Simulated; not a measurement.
# MoH3: what a guessed cell relaxes into, part 2 of 4

The task: take a trial cell of MoH3 to zero force and stress.

DFT PBE, scalar-relativistic, plane waves, PAW.

**3. Rough relaxation on the coarse mesh**

The input, input.yaml:

```yaml
crystal:
  lattice:
    - [3.68897488, 0.0, 0.0]
    - [-1.84448744, 3.19474596, 0.0]
    - [0.0, 0.0, 3.75356451]
  atoms:
    - { symbol: H, position: [0.33333333, 0.66666667, 0.63973878] }
    - { symbol: H, position: [0.66666667, 0.33333333, 0.36026122] }
    - { symbol: H, position: [0.0, 0.0, 0.5] }
    - { symbol: Mo, position: [0.0, 0.0, 0.0] }
basis:
  ecutwfc: 420
kpoints:
  mp_grid: { grid: [6, 6, 4] }
hamiltonian:
  xc: pbe
scf:
  occupations: { method: gaussian, width: 0.1 }
  lower_state_search: "off"
output:
  forces: true
  stress: true
  eigenvalues: true
relax:
  adjacent_minimum: "off"
  f_tol: 0.04
  max_steps: 70
  cell: { stress_tol: 0.4 }
```

On the command line:

```
$ dft run input.yaml --threads 1 --pin off --max-ram 2560MiB --backend cpu --events-out ev --progress --plain --runs-dir out
```

What it wrote:

```text
Warning: RAYON_NUM_THREADS=1 ignored (pool sized by the plan → 1); use --threads N
Engine: dft, x86_64-unknown-linux-gnu
Pseudopotentials: kind: paw
Pseudopotential: H, paw, valence charge 1, recommended cutoff 420 eV (normal), H.paw
Pseudopotential: Mo, paw, valence charge 14, recommended cutoff 420 eV (normal), Mo.paw
Functional definition: PBE
  parameter kappa = 0.804
  parameter beta = 0.06672455060314922
  exchange = pbe_x(kappa = kappa, mu = beta*pi^2/3)
  correlation = pbe_c(beta = beta)
Crystal: 4 atoms, lattice volume = 44.237 Å³
Basis set: ecut = 420 eV, 865 PW (Γ), exchange–correlation on 50×50×54 points (8 copies of the dense FFT grid, shifted against one another)
Bands: 13, of which v1, the nominal top of the filled ones, is band 9 counted from 1 (8 counted from 0)
Symmetry: 12 space group operations
Space group: P-3m1 (ITA 164), of the structure as read, at distance tolerance 3.5e-5 Å
k-points: 24 of 144
Non-local potential: H, projectors of the file, l = 0: 2, l = 1: 1
Non-local potential: Mo, projectors of the file, l = 0: 3, l = 1: 2, l = 2: 2, l = 3: 1
PAW form: soft (Blöchl's): semilocal exchange-correlation on the pseudo side does not see the compensation charge
PAW one-centre angular grid: H, 110 points (default); XC on 64 Gauss nodes
PAW one-centre angular grid: Mo, 590 points (default); XC on 64 Gauss nodes
Initial density: superposition of atomic densities (neutral atoms: chi_scale 0, normalization atom), corrected by the library's trained network
Initial wavefunctions: pseudopotential atomic-orbital guess
Functional: x = pbe(κ = 0.804, μ = 0.2195149727645171), c = pbe(β = 0.06672455060314922)
SCF iter   1: F=—  HF=-4998.556795 eV  |F-HF|=—  |Δ(HF+E_count)|=         —  Δρ=1.16e-2  dr2=2.67e-2  ethr=1.77e-3  ⟨swp⟩=5.3  Hψ=1613  notcnv=0
preconditioner: auto → none  [metal: Δε(μ)=0.063 eV  Ē_g=4.935 eV  σ=0.100 eV  W_gap=0.34  n_scr=8 (ndim 8)  ℏωp=16.7 eV  f_vac=0.000  D(μ)=4.97/eV (n_scr^D=70)  sad-step TF]
SCF iter   2: F=—  HF=-4998.555570 eV  |F-HF|=—  |Δ(HF+E_count)|=   1.23e-3  Δρ=7.11e-3  dr2=9.92e-3  ethr=1.57e-4  ⟨swp⟩=1.0  Hψ=504  notcnv=0
SCF iter   3: F=—  HF=-4998.554914 eV  |F-HF|=—  |Δ(HF+E_count)|=   6.56e-4  Δρ=1.39e-3  dr2=5.94e-4  ethr=5.84e-5  ⟨swp⟩=1.9  Hψ=351  notcnv=0
SCF iter   4: F=—  HF=-4998.554763 eV  |F-HF|=—  |Δ(HF+E_count)|=   1.51e-4  Δρ=3.06e-4  dr2=2.13e-5  ethr=3.50e-6  ⟨swp⟩=2.3  Hψ=510  notcnv=0
SCF iter   5: F=—  HF=-4998.554766 eV  |F-HF|=—  |Δ(HF+E_count)|=   3.35e-6  Δρ=6.08e-5  dr2=6.92e-7  ethr=1.25e-7  ⟨swp⟩=2.0  Hψ=482  notcnv=0
SCF iter   6: F=-4998.554767 eV  HF=-4998.554767 eV  |F-HF|=4.00e-9  |Δ(HF+E_count)|=   8.45e-7  Δρ=5.99e-6  dr2=1.48e-8  ethr=5.88e-10  ⟨swp⟩=5.8  Hψ=1447  notcnv=0
SCF 1 converged in 6 iterations: F = -4998.554767 eV  dr2 = 1.48e-8
relax step   1: F+E_penalty+E_count = -4998.55476711 eV  Δ(F+E_penalty+E_count) = +0.000e0 eV  max|allowed force component| = 1.800e0 eV/Å  Δτ_max = 0.0000 Å  P = -28.514 GPa  Ω = 44.237 Å³  (6 SCF iters, dr2 threshold 1.00e-7 eV, accepted)
Crystal: 4 atoms, lattice volume = 38.581 Å³
Basis set: ecut = 420 eV, 763 PW (Γ), exchange–correlation on 50×50×54 points (8 copies of the dense FFT grid, shifted against one another)
Initial density: handed on by an earlier stage of this run
Initial wavefunctions: those handed on with the density
iter 1 solved again at ethr=9.91e-4 eV; its pass at ethr=3.10e-3 eV (dr2=1.69e-1 eV) is discarded
SCF iter   1: F=—  HF=-5000.138043 eV  |F-HF|=—  |Δ(HF+E_count)|=         —  Δρ=1.81e-2  dr2=1.70e-1  ethr=9.91e-4  ⟨swp⟩=1.0  Hψ=2055  notcnv=0
preconditioner: auto → none  [metal: Δε(μ)=0.061 eV  Ē_g=5.927 eV  σ=0.100 eV  W_gap=0.32  n_scr=8 (ndim 8)  ℏωp=17.9 eV  f_vac=0.000  D(μ)=3.38/eV (n_scr^D=28)]
SCF iter   2: F=—  HF=-5000.107361 eV  |F-HF|=—  |Δ(HF+E_count)|=   3.07e-2  Δρ=8.07e-3  dr2=2.94e-2  ethr=9.91e-4  ⟨swp⟩=2.0  Hψ=393  notcnv=0
SCF iter   3: F=—  HF=-5000.101338 eV  |F-HF|=—  |Δ(HF+E_count)|=   6.02e-3  Δρ=1.49e-3  dr2=9.75e-4  ethr=1.73e-4  ⟨swp⟩=1.4  Hψ=331  notcnv=0
SCF iter   4: F=—  HF=-5000.101270 eV  |F-HF|=—  |Δ(HF+E_count)|=   6.81e-5  Δρ=2.38e-4  dr2=8.51e-6  ethr=5.73e-6  ⟨swp⟩=1.9  Hψ=420  notcnv=0
SCF iter   5: F=—  HF=-5000.101281 eV  |F-HF|=—  |Δ(HF+E_count)|=   1.06e-5  Δρ=6.09e-5  dr2=1.14e-6  ethr=5.00e-8  ⟨swp⟩=2.2  Hψ=440  notcnv=0
SCF iter   6: F=-5000.101280 eV  HF=-5000.101280 eV  |F-HF|=1.57e-9  |Δ(HF+E_count)|=   2.71e-7  Δρ=1.48e-5  dr2=3.82e-8  ethr=2.35e-9  ⟨swp⟩=5.3  Hψ=1381  notcnv=0
SCF 2 converged in 6 iterations: F = -5000.101280 eV  dr2 = 3.82e-8
relax step   2: F+E_penalty+E_count = -5000.10128034 eV  Δ(F+E_penalty+E_count) = -1.547e0 eV  max|allowed force component| = 1.767e0 eV/Å  Δτ_max = 0.1409 Å  P = -27.806 GPa  Ω = 38.581 Å³  energy of the carried Pulay correction = +4.769e-3 eV  (6 SCF iters, dr2 threshold 4.00e-7 eV, accepted)
Crystal: 4 atoms, lattice volume = 34.198 Å³
Basis set: ecut = 420 eV, 647 PW (Γ), exchange–correlation on 50×50×54 points (8 copies of the dense FFT grid, shifted against one another)
iter 1 solved again at ethr=6.19e-4 eV; its pass at ethr=3.10e-3 eV (dr2=1.05e-1 eV) is discarded
SCF iter   1: F=—  HF=-5001.360321 eV  |F-HF|=—  |Δ(HF+E_count)|=         —  Δρ=1.65e-2  dr2=1.06e-1  ethr=6.19e-4  ⟨swp⟩=1.0  Hψ=2109  notcnv=0
preconditioner: auto → none  [metal: Δε(μ)=0.049 eV  Ē_g=6.806 eV  σ=0.100 eV  W_gap=0.27  n_scr=8 (ndim 8)  ℏωp=19.0 eV  f_vac=0.000  D(μ)=2.95/eV (n_scr^D=28)]
SCF iter   2: F=—  HF=-5001.337289 eV  |F-HF|=—  |Δ(HF+E_count)|=   2.30e-2  Δρ=7.24e-3  dr2=1.70e-2  ethr=6.19e-4  ⟨swp⟩=2.2  Hψ=425  notcnv=0
SCF iter   3: F=—  HF=-5001.333598 eV  |F-HF|=—  |Δ(HF+E_count)|=   3.69e-3  Δρ=1.11e-3  dr2=3.22e-4  ethr=1.00e-4  ⟨swp⟩=1.8  Hψ=390  notcnv=0
SCF iter   4: F=—  HF=-5001.333583 eV  |F-HF|=—  |Δ(HF+E_count)|=   1.50e-5  Δρ=2.16e-4  dr2=7.73e-6  ethr=1.89e-6  ⟨swp⟩=2.2  Hψ=433  notcnv=0
SCF iter   5: F=—  HF=-5001.333589 eV  |F-HF|=—  |Δ(HF+E_count)|=   5.67e-6  Δρ=6.30e-5  dr2=4.52e-7  ethr=4.55e-8  ⟨swp⟩=2.3  Hψ=431  notcnv=0
SCF iter   6: F=-5001.333590 eV  HF=-5001.333590 eV  |F-HF|=2.14e-9  |Δ(HF+E_count)|=   8.89e-7  Δρ=5.78e-6  dr2=6.64e-9  ethr=2.35e-9  ⟨swp⟩=5.1  Hψ=1328  notcnv=0
SCF 3 converged in 6 iterations: F = -5001.333590 eV  dr2 = 6.64e-9
relax step   3: F+E_penalty+E_count = -5001.33358966 eV  Δ(F+E_penalty+E_count) = -1.232e0 eV  max|allowed force component| = 1.537e0 eV/Å  Δτ_max = 0.1150 Å  P = -24.168 GPa  Ω = 34.198 Å³  energy of the carried Pulay correction = +8.941e-3 eV  (6 SCF iters, dr2 threshold 4.00e-7 eV, accepted)
Crystal: 4 atoms, lattice volume = 31.002 Å³
Basis set: ecut = 420 eV, 565 PW (Γ), exchange–correlation on 50×50×54 points (8 copies of the dense FFT grid, shifted against one another)
iter 1 solved again at ethr=5.67e-4 eV; its pass at ethr=3.10e-3 eV (dr2=9.65e-2 eV) is discarded
SCF iter   1: F=—  HF=-5002.368961 eV  |F-HF|=—  |Δ(HF+E_count)|=         —  Δρ=1.80e-2  dr2=9.66e-2  ethr=5.67e-4  ⟨swp⟩=1.0  Hψ=2271  notcnv=0
preconditioner: auto → none  [metal: Δε(μ)=0.045 eV  Ē_g=7.655 eV  σ=0.100 eV  W_gap=0.25  n_scr=8 (ndim 8)  ℏωp=20.0 eV  f_vac=0.000  D(μ)=2.02/eV (n_scr^D=20)]
SCF iter   2: F=—  HF=-5002.338963 eV  |F-HF|=—  |Δ(HF+E_count)|=   3.00e-2  Δρ=6.89e-3  dr2=1.05e-2  ethr=5.67e-4  ⟨swp⟩=2.6  Hψ=510  notcnv=0
SCF iter   3: F=—  HF=-5002.336777 eV  |F-HF|=—  |Δ(HF+E_count)|=   2.19e-3  Δρ=2.17e-3  dr2=9.48e-4  ethr=6.16e-5  ⟨swp⟩=1.1  Hψ=352  notcnv=0
SCF iter   4: F=—  HF=-5002.336637 eV  |F-HF|=—  |Δ(HF+E_count)|=   1.39e-4  Δρ=1.62e-4  dr2=3.93e-6  ethr=5.58e-6  ⟨swp⟩=2.1  Hψ=405  notcnv=0
SCF iter   5: F=—  HF=-5002.336643 eV  |F-HF|=—  |Δ(HF+E_count)|=   5.39e-6  Δρ=2.07e-5  dr2=5.50e-8  ethr=2.31e-8  ⟨swp⟩=2.3  Hψ=459  notcnv=0
SCF iter   6: F=-5002.336643 eV  HF=-5002.336643 eV  |F-HF|=4.58e-10  |Δ(HF+E_count)|=   7.47e-8  Δρ=4.91e-6  dr2=4.49e-9  ethr=3.23e-10  ⟨swp⟩=2.1  Hψ=1108  notcnv=0
SCF 4 converged in 6 iterations: F = -5002.336643 eV  dr2 = 4.49e-9
relax step   4: F+E_penalty+E_count = -5002.33664295 eV  Δ(F+E_penalty+E_count) = -1.003e0 eV  max|allowed force component| = 1.034e0 eV/Å  Δτ_max = 0.1214 Å  P = -17.323 GPa  Ω = 31.002 Å³  energy of the carried Pulay correction = +1.229e-2 eV  (6 SCF iters, dr2 threshold 4.00e-7 eV, accepted)
Crystal: 4 atoms, lattice volume = 28.241 Å³
Basis set: ecut = 420 eV, 541 PW (Γ), exchange–correlation on 50×50×54 points (8 copies of the dense FFT grid, shifted against one another)
iter 1 solved again at ethr=5.75e-4 eV; its pass at ethr=3.10e-3 eV (dr2=9.78e-2 eV) is discarded
SCF iter   1: F=—  HF=-5002.869532 eV  |F-HF|=—  |Δ(HF+E_count)|=         —  Δρ=1.97e-2  dr2=9.86e-2  ethr=5.75e-4  ⟨swp⟩=1.0  Hψ=2335  notcnv=0
preconditioner: auto → none  [metal: Δε(μ)=0.048 eV  Ē_g=8.580 eV  σ=0.100 eV  W_gap=0.26  n_scr=8 (ndim 8)  ℏωp=21.0 eV  f_vac=0.000  D(μ)=1.24/eV (n_scr^D=8)]
SCF iter   2: F=—  HF=-5002.836013 eV  |F-HF|=—  |Δ(HF+E_count)|=   3.35e-2  Δρ=8.53e-3  dr2=1.25e-2  ethr=5.75e-4  ⟨swp⟩=2.3  Hψ=513  notcnv=0
SCF iter   3: F=—  HF=-5002.832752 eV  |F-HF|=—  |Δ(HF+E_count)|=   3.26e-3  Δρ=1.59e-3  dr2=4.26e-4  ethr=7.33e-5  ⟨swp⟩=2.0  Hψ=449  notcnv=0
SCF iter   4: F=—  HF=-5002.832739 eV  |F-HF|=—  |Δ(HF+E_count)|=   1.22e-5  Δρ=3.43e-4  dr2=3.14e-5  ethr=2.51e-6  ⟨swp⟩=2.1  Hψ=448  notcnv=0
SCF iter   5: F=—  HF=-5002.832728 eV  |F-HF|=—  |Δ(HF+E_count)|=   1.11e-5  Δρ=6.53e-5  dr2=3.64e-7  ethr=1.85e-7  ⟨swp⟩=2.8  Hψ=492  notcnv=0
SCF iter   6: F=-5002.832729 eV  HF=-5002.832729 eV  |F-HF|=4.30e-8  |Δ(HF+E_count)|=   3.12e-7  Δρ=1.67e-5  dr2=6.14e-8  ethr=2.14e-9  ⟨swp⟩=3.3  Hψ=1308  notcnv=0
SCF 5 converged in 6 iterations: F = -5002.832729 eV  dr2 = 6.14e-8
relax step   5: F+E_penalty+E_count = -5002.83272857 eV  Δ(F+E_penalty+E_count) = -4.961e-1 eV  max|allowed force component| = 1.946e-1 eV/Å  Δτ_max = 0.1134 Å  P = -1.692 GPa  Ω = 28.241 Å³  energy of the carried Pulay correction = +1.542e-2 eV  (6 SCF iters, dr2 threshold 4.00e-7 eV, accepted)
Crystal: 4 atoms, lattice volume = 28.161 Å³
iter 1 solved again at ethr=1.73e-5 eV; its pass at ethr=3.10e-3 eV (dr2=2.94e-3 eV) is discarded
SCF iter   1: F=—  HF=-5002.844562 eV  |F-HF|=—  |Δ(HF+E_count)|=         —  Δρ=3.74e-3  dr2=3.03e-3  ethr=1.73e-5  ⟨swp⟩=1.0  Hψ=1989  notcnv=0
preconditioner: auto → none  [metal: Δε(μ)=0.046 eV  Ē_g=8.627 eV  σ=0.100 eV  W_gap=0.24  n_scr=8 (ndim 8)  ℏωp=21.0 eV  f_vac=0.000  D(μ)=1.53/eV (n_scr^D=20)]
SCF iter   2: F=—  HF=-5002.843824 eV  |F-HF|=—  |Δ(HF+E_count)|=   7.38e-4  Δρ=1.68e-3  dr2=3.78e-4  ethr=1.73e-5  ⟨swp⟩=2.3  Hψ=420  notcnv=0
SCF iter   3: F=—  HF=-5002.843793 eV  |F-HF|=—  |Δ(HF+E_count)|=   3.10e-5  Δρ=2.95e-4  dr2=7.81e-6  ethr=2.22e-6  ⟨swp⟩=2.1  Hψ=395  notcnv=0
iter 4 did not close the SCF: its close was put off for the readings that it lacked (scf_convergence_deferred on its scf_iter line)
SCF iter   4: F=-5002.843796 eV  HF=-5002.843796 eV  |F-HF|=2.10e-9  |Δ(HF+E_count)|=   2.92e-6  Δρ=2.55e-5  dr2=9.36e-8  ethr=4.60e-8  ⟨swp⟩=2.0  Hψ=402  notcnv=0
iter 5 did not close the SCF: its close was put off for the readings that it lacked (scf_convergence_deferred on its scf_iter line)
SCF iter   5: F=-5002.843796 eV  HF=-5002.843796 eV  |F-HF|=1.11e-9  |Δ(HF+E_count)|=   1.90e-8  Δρ=4.60e-6  dr2=3.00e-9  ethr=5.50e-10  ⟨swp⟩=2.4  Hψ=488  notcnv=0
SCF iter   6: F=-5002.843796 eV  HF=-5002.843796 eV  |F-HF|=1.00e-11  |Δ(HF+E_count)|=  1.00e-10  Δρ=8.86e-7  dr2=1.06e-10  ethr=1.77e-11  ⟨swp⟩=1.1  Hψ=929  notcnv=0
SCF 6 converged in 6 iterations: F = -5002.843796 eV  dr2 = 1.06e-10
relax step   6: F+E_penalty+E_count = -5002.84379596 eV  Δ(F+E_penalty+E_count) = -1.107e-2 eV  max|allowed force component| = 1.297e-2 eV/Å  Δτ_max = 0.0283 Å  P = +0.467 GPa  Ω = 28.161 Å³  energy of the carried Pulay correction = +1.551e-2 eV  (6 SCF iters, dr2 threshold 4.00e-7 eV, accepted)
Crystal: 4 atoms, lattice volume = 28.256 Å³
iter 1 solved again at ethr=4.50e-7 eV; its pass at ethr=3.10e-3 eV (dr2=7.65e-5 eV) is discarded
SCF iter   1: F=—  HF=-5002.843974 eV  |F-HF|=—  |Δ(HF+E_count)|=         —  Δρ=6.21e-4  dr2=7.76e-5  ethr=4.50e-7  ⟨swp⟩=2.0  Hψ=1930  notcnv=0
preconditioner: auto → none  [metal: Δε(μ)=0.057 eV  Ē_g=8.607 eV  σ=0.100 eV  W_gap=0.29  n_scr=8 (ndim 8)  ℏωp=21.0 eV  f_vac=0.000  D(μ)=1.56/eV (n_scr^D=20)]
SCF iter   2: F=—  HF=-5002.843962 eV  |F-HF|=—  |Δ(HF+E_count)|=   1.17e-5  Δρ=2.98e-4  dr2=1.43e-5  ethr=4.50e-7  ⟨swp⟩=1.1  Hψ=320  notcnv=0
SCF iter   3: F=—  HF=-5002.843961 eV  |F-HF|=—  |Δ(HF+E_count)|=   8.76e-7  Δρ=4.16e-5  dr2=5.14e-7  ethr=8.39e-8  ⟨swp⟩=1.1  Hψ=320  notcnv=0
iter 4 did not close the SCF: its close was put off for the readings that it lacked (scf_convergence_deferred on its scf_iter line)
SCF iter   4: F=-5002.843961 eV  HF=-5002.843961 eV  |F-HF|=1.15e-9  |Δ(HF+E_count)|=   1.30e-7  Δρ=5.09e-6  dr2=3.93e-9  ethr=3.02e-9  ⟨swp⟩=2.4  Hψ=430  notcnv=0
iter 5 did not close the SCF: its close was put off for the readings that it lacked (scf_convergence_deferred on its scf_iter line)
SCF iter   5: F=-5002.843961 eV  HF=-5002.843961 eV  |F-HF|=2.22e-10  |Δ(HF+E_count)|=   1.07e-9  Δρ=1.30e-6  dr2=1.91e-10  ethr=2.31e-11  ⟨swp⟩=2.2  Hψ=479  notcnv=0
SCF iter   6: F=-5002.843961 eV  HF=-5002.843961 eV  |F-HF|=1.82e-12  |Δ(HF+E_count)|=  2.89e-10  Δρ=1.71e-7  dr2=6.13e-12  ethr=1.13e-12  ⟨swp⟩=1.0  Hψ=835  notcnv=0
SCF 7 converged in 6 iterations: F = -5002.843961 eV  dr2 = 6.13e-12
relax step   7: F+E_penalty+E_count = -5002.84396110 eV  Δ(F+E_penalty+E_count) = -1.651e-4 eV  max|allowed force component| = 4.518e-3 eV/Å  Δτ_max = 0.0044 Å  P = +0.108 GPa  Ω = 28.256 Å³  energy of the carried Pulay correction = +1.540e-2 eV  (6 SCF iters, dr2 threshold 4.00e-7 eV, accepted)
Basis set: ecut = 420 eV, 541 PW (Γ), exchange–correlation on 40×40×54 points (8 copies of the dense FFT grid, shifted against one another)
Initial wavefunctions: pseudopotential atomic-orbital guess (no wavefunctions were taken with the density)
iter 1 solved again at ethr=1.24e-7 eV; its pass at ethr=3.10e-3 eV (dr2=2.10e-5 eV) is discarded
SCF iter   1: F=—  HF=-5002.836926 eV  |F-HF|=—  |Δ(HF+E_count)|=         —  Δρ=8.37e-4  dr2=2.04e-5  ethr=1.24e-7  ⟨swp⟩=2.4  Hψ=2535  notcnv=0
preconditioner: auto → none  [metal: Δε(μ)=0.057 eV  Ē_g=8.608 eV  σ=0.100 eV  W_gap=0.29  n_scr=8 (ndim 8)  ℏωp=21.0 eV  f_vac=0.000  D(μ)=1.56/eV (n_scr^D=20)]
SCF iter   2: F=—  HF=-5002.836999 eV  |F-HF|=—  |Δ(HF+E_count)|=   7.34e-5  Δρ=4.19e-4  dr2=4.71e-6  ethr=1.20e-7  ⟨swp⟩=2.4  Hψ=409  notcnv=0
SCF iter   3: F=—  HF=-5002.837026 eV  |F-HF|=—  |Δ(HF+E_count)|=   2.62e-5  Δρ=1.94e-5  dr2=3.50e-8  ethr=2.77e-8  ⟨swp⟩=2.1  Hψ=434  notcnv=0
SCF iter   4: F=—  HF=-5002.837025 eV  |F-HF|=—  |Δ(HF+E_count)|=   8.04e-7  Δρ=3.99e-6  dr2=1.19e-9  ethr=2.06e-10  ⟨swp⟩=2.3  Hψ=477  notcnv=0
iter 5 did not close the SCF: its close was put off for the readings that it lacked (scf_convergence_deferred on its scf_iter line)
SCF iter   5: F=-5002.837025 eV  HF=-5002.837025 eV  |F-HF|=9.09e-12  |Δ(HF+E_count)|=   1.40e-9  Δρ=3.37e-7  dr2=1.20e-11  ethr=7.01e-12  ⟨swp⟩=2.6  Hψ=505  notcnv=0
SCF iter   6: F=-5002.837025 eV  HF=-5002.837025 eV  |F-HF|=1.82e-12  |Δ(HF+E_count)|=  1.46e-11  Δρ=5.02e-8  dr2=4.70e-13  ethr=1.00e-12  ⟨swp⟩=2.0  Hψ=881  notcnv=0
SCF 8 converged in 6 iterations: F = -5002.837025 eV  dr2 = 4.70e-13
relax step   8: F+E_penalty+E_count = -5002.83702475 eV  Δ(F+E_penalty+E_count) = +6.936e-3 eV  max|allowed force component| = 3.071e-3 eV/Å  Δτ_max = 0.0000 Å  P = -0.001 GPa  Ω = 28.256 Å³  stress off target by 1.48e-1 GPa  SCF on the basis re-selected at this cell (its energy is not comparable with the rows above)  (6 SCF iters)
basis re-selected at this cell: Δ(F+E_penalty+E_count) = +6.936e-3 eV, ΔP = -0.110 GPa vs the last step (what re-selecting the basis moved, of the pressure what is left beyond the Pulay correction that the steps carried, after the strain that the cell walked since its last selection, with what the two solves' SCF thresholds leave and, on support functions, any second-order correction that the steps lacked; it is no measure of the basis error at this ecutwfc). The dense FFT grid was sized anew with the basis: this SCF ran on 20×20×27 points, the steps before it on 25×25×27, so part of this shift can come from that change (see relax.cell in the input reference). This SCF's stress stands 1.48e-1 GPa from its target on what of the cell is left free (relax.cell.stress_tol is 4.00e-1 GPa) and its largest allowed force component is 3.07e-3 eV/Å (relax.f_tol is 4.00e-2 eV/Å): within both
SCF converged after 6 iterations
Free energy (F): -5002.837025 eV
Harris-Foulkes:  -5002.837025 eV  (|F-HF|=1.82e-12)
Internal energy: -5002.829209 eV  (E = F + TS)
E sigma→0 (E₀):  -5002.833117 eV
Entropy (-TS):   -0.007815 eV (-1.954 meV/atom)
Fermi energy:    11.499067 eV
--- Per-component energies (eV) ---
  E_band       = -171.777540
  E_kinetic    = 481.424988
  E_local      = -1242.677264  (includes V_loc(G=0)·N_el)
  E_nonlocal   = 146.237014
  E_hartree    = 426.191381
  E_xc         = -210.388712
  E_vxc        = -263.881689  (∫ρ·V_xc dr)
  E_paw        = -3202.435610  (= ΣΔE_a)
  E_vpaw       = -145.259728  (= ΣTr[D̂ρ^β])
  E_aug_tail   = -0.003620  (compensation charges beyond the density's cutoff)
  E_ewald      = -1401.177385
  E_smearing   = -0.007815  (= −TS)
  E_closure    = -0.000000  (closes the sum)
  Σ components = -5002.837025   (vs F -5002.837025, Δ=0.00e0)
--- Forces (eV/Å), atoms counted from 1 ---
  atom   1  H      0.00000000     0.00000000     0.00307105
  atom   2  H     -0.00000000    -0.00000000    -0.00307105
  atom   3  H      0.00000000     0.00000000     0.00000000
  atom   4  Mo     0.00000000     0.00000000     0.00000000
  max |Σ_I F_I| component: 5.78e-19 eV/Å
--- Stress (GPa, compression-positive) ---
       -0.075823      -0.000000      -0.000000
        0.000000      -0.075823       0.000000
       -0.000000       0.000000       0.148256
  P = ⅓ Tr σ = -0.0011 GPa (-0.011 kbar)
--- Band table (eV; the first three rows and the last of 24) ---
  k-point 0: bands = ["-49.5621", "-23.7716", "-23.1929", "-23.1929", "1.6835", "6.1091", "9.8621", "10.5596", "10.5596", "13.0836", "13.0836", "20.5751", "21.3436"]
  k-point 1: bands = ["-49.5609", "-23.8036", "-23.1920", "-23.1920", "2.3670", "5.7471", "10.1574", "10.5891", "10.5891", "12.9196", "12.9196", "16.9814", "22.1933"]
  k-point 2: bands = ["-49.5596", "-23.8355", "-23.1910", "-23.1910", "3.5442", "4.7685", "10.6188", "10.6188", "11.2720", "12.7646", "12.7646", "14.0753", "22.6755"]
  k-point 23: bands = ["-49.4484", "-23.7151", "-23.7151", "-23.6926", "5.9954", "5.9954", "9.8220", "9.9592", "9.9592", "12.4452", "17.4685", "17.4685", "19.1203"]
--- Relaxed structure (7 steps of the walk, 7 accepted, 1 SCFs on fresh bases) ---
  F+E_penalty+E_count = -5002.83702475 eV   max|allowed force component| = 3.071e-3 eV/Å   (the final SCF, on the basis selected at the relaxed cell)
  cell:  # Å, volume = 28.2562 Å³
    - [2.94097376481864, 1.138357167339728e-33, -9.353799488319877e-17]
    - [-1.47048688240932, 2.5469579921965035, 2.3384498720799695e-17]
    - [-9.517573563154272e-17, -2.7474868293595918e-17, 3.772247409070248]
  atoms:
    - { symbol: H, position: [0.3333333333333333, 0.6666666666666665, 0.7791658215149945] }
    - { symbol: H, position: [0.6666666666666665, 0.33333333333333326, 0.22083417848500558] }
    - { symbol: H, position: [-3.0814879110195774e-33, 0.0, 0.49999999999999994] }
    - { symbol: Mo, position: [1.0069323805928164e-34, 9.792272494139355e-35, 0.0] }
```

Run time: 4.6 s. Hardware: 1 thread of AMD EPYC 9R14 (Zen 4), shared host; peak memory 0.36 GiB.

The steps of the relaxation:

```csv
step,energy from step 1 (eV/cell),largest force component (eV/Å),pressure (GPa),volume (Å³)
1,0.0000,1.8004,-28.51,44.24
2,-1.5465,1.7665,-27.81,38.58
3,-2.7788,1.5370,-24.17,34.20
4,-3.7819,1.0339,-17.32,31.00
5,-4.2780,0.1946,-1.69,28.24
6,-4.2890,0.0130,0.47,28.16
7,-4.2892,0.0045,0.11,28.26
8,-4.2823,0.0031,0.00,28.26
```

Step 1 is the start. Step 8 repeats the geometry before it on a plane-wave basis chosen anew for that cell, so its energy need not be comparable with the rows above.

|  | before | after | change |
| --- | --- | --- | --- |
| a (Å) | 3.689 | 2.941 | -20.3 % |
| b (Å) | 3.689 | 2.941 | -20.3 % |
| c (Å) | 3.754 | 3.772 | +0.5 % |
| volume (Å³/atom) | 11.06 | 7.06 | -36.1 % |
| shortest distance (Å) | 1.877 | 1.886 | +0.5 % |
| space group (0.01 Å) | P-3m1 | P-3m1 | same |

The run keeps the 12 symmetry operations of the start, so it could not have lowered the symmetry.

[end of part 2 of 4]
